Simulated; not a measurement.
# GaH2Cl (SMILES [H][Ga]([H])[Cl]) at PBE0/STO-3G

What is the vertical singlet–triplet gap of GaH2Cl at PBE0/STO-3G? 

Program for the calculation: unnamed code.

77 further runs of the same task are left out: 31 that didn't finish, 46 set aside as unsound or not needed.

### 1 The structure to begin with

GaH2Cl has 4 atoms, charge 0, and is taken as a singlet. SMILES: `[H][Ga]([H])[Cl]`. Geometry: a GFN2-xTB relaxation, a rough one for these elements and not checked as a minimum.

Bond lengths: Ga1–Cl4 2.069 Å, Ga1–H2 1.564 Å, Ga1–H3 1.564 Å. Angles: H2–Ga1–Cl4 121.1°, H3–Ga1–Cl4 121.1°, H2–Ga1–H3 117.7°.

### 2 The energy at PBE0/STO-3G

run.yaml reads:

```yaml
crystal:
  periodic: [false, false, false]
  atoms:
    - {symbol: Ga, position_ang: [0.057870, 0.096670, -0.000620]}
    - {symbol: H, position_ang: [1.622030, 0.103190, 0.012100]}
    - {symbol: H, position_ang: [-0.675260, 1.478330, -0.019590]}
    - {symbol: Cl, position_ang: [-1.004640, -1.678190, 0.008110]}
basis:
  gaussian:
    orbitals: STO-3G
hamiltonian:
  xc: {name: PBE0}
accuracy: high
```

Started as:

```sh
$ dft run run.yaml --threads 1 --pin off --max-ram 2610MiB --events-out events.jsonl --progress --plain --runs-dir runs
```

What it wrote:

```text
Warning: RAYON_NUM_THREADS=1 ignored (pool sized by the plan → 1); use --threads N
Functional definition: PBE0
  name "PBE0"
  parameter a = 0.25
  parameter kappa = 0.804
  parameter beta = 0.06672455060314922
  exchange = (1 - a)*pbe_x(kappa = kappa, mu = beta*pi^2/3) + a*exact_x
  correlation = pbe_c(beta = beta)
433 factors; integrals over basis functions are off by at most 4.9e-8 eV
mean field evaluation 1: about -63741.2844 eV, gradient 4.0e2 eV
mean field evaluation 2: about -64061.2870 eV, gradient 9.5e1 eV
mean field evaluation 4: about -63709.7448 eV, gradient 3.9e2 eV
mean field evaluation 8: about -64074.2924 eV, gradient 2.0e2 eV
mean field evaluation 16: about -64172.3565 eV, gradient 6.2e-2 eV
mean field evaluation 32: about -64164.7865 eV, gradient 4.8e1 eV
mean field evaluation 64: about -64169.3849 eV, gradient 1.8e1 eV
mean field -64172.35723654 eV, -2358.2906308569 hartree, gradient 3.5e-8 eV, S^2 0.000000; 12 other end points of the search recorded, 0 dependent functions left out
reference -64172.35723790 eV, -2358.2906309068 hartree; 25, 25 occupied and 4, 4 virtual orbitals, 433 factors
Total energy: -64172.35723790 eV, -2358.2906309068 hartree
```

Wall time 1.8 s (1 thread of AMD EPYC 9R45 (Zen 5), shared host); peak memory 0.12 GiB.

### 3 The triplet

job.yaml reads:

```yaml
crystal:
  periodic: [false, false, false]
  atoms:
    - {symbol: Ga, position_ang: [0.057870, 0.096670, -0.000620]}
    - {symbol: H, position_ang: [1.622030, 0.103190, 0.012100]}
    - {symbol: H, position_ang: [-0.675260, 1.478330, -0.019590]}
    - {symbol: Cl, position_ang: [-1.004640, -1.678190, 0.008110]}
basis:
  gaussian: {orbitals: STO-3G}
accuracy: high
magnetization: {spin_polarized: true, initial_magnetization: 2}
hamiltonian: {xc: pbe0}
```

Started as:

```sh
$ dft run job.yaml --threads 1 --pin off --max-ram 2610MiB --events-out events.jsonl --progress --plain --runs-dir runs
```

What it wrote:

```text
Warning: RAYON_NUM_THREADS=1 ignored (pool sized by the plan → 1); use --threads N
Functional definition: PBE0
  name "PBE0"
  parameter a = 0.25
  parameter kappa = 0.804
  parameter beta = 0.06672455060314922
  exchange = (1 - a)*pbe_x(kappa = kappa, mu = beta*pi^2/3) + a*exact_x
  correlation = pbe_c(beta = beta)
433 factors; integrals over basis functions are off by at most 4.9e-8 eV
mean field evaluation 1: about -63748.6472 eV, gradient 2.8e2 eV
mean field evaluation 2: about -64065.6380 eV, gradient 6.4e1 eV
mean field evaluation 4: about -63729.8924 eV, gradient 2.7e2 eV
mean field evaluation 8: about -64171.5703 eV, gradient 2.6e0 eV
mean field evaluation 16: about -64171.6361 eV, gradient 1.0e-2 eV
mean field evaluation 32: about -64172.0433 eV, gradient 1.7e-8 eV
mean field -64172.04329632 eV, -2358.2790937667 hartree, gradient 3.0e-8 eV, S^2 2.005662; 6 other end points of the search recorded, 0 dependent functions left out
reference -64172.04329772 eV, -2358.2790938180 hartree; 26, 24 occupied and 3, 5 virtual orbitals, 433 factors
Total energy: -64172.04329772 eV, -2358.2790938180 hartree
```

Run time: 1.7 s. Hardware: 1 thread of AMD EPYC 9R45 (Zen 5), shared host; peak memory 0.17 GiB.

### 4 Results

At PBE0/STO-3G:

| quantity | value |
| --- | --- |
| singlet: total energy | -2358.29063 Eh |
| triplet: total energy | -2358.27909 Eh |
| triplet: ⟨S²⟩ | 2.006 |
| vertical energy of the triplet above the singlet | 0.314 eV |

**Reading.** At this shape the triplet lies 0.31 eV (7.2 kcal/mol) above the singlet. In a minimal basis such a difference can be off by several eV, whatever the method.
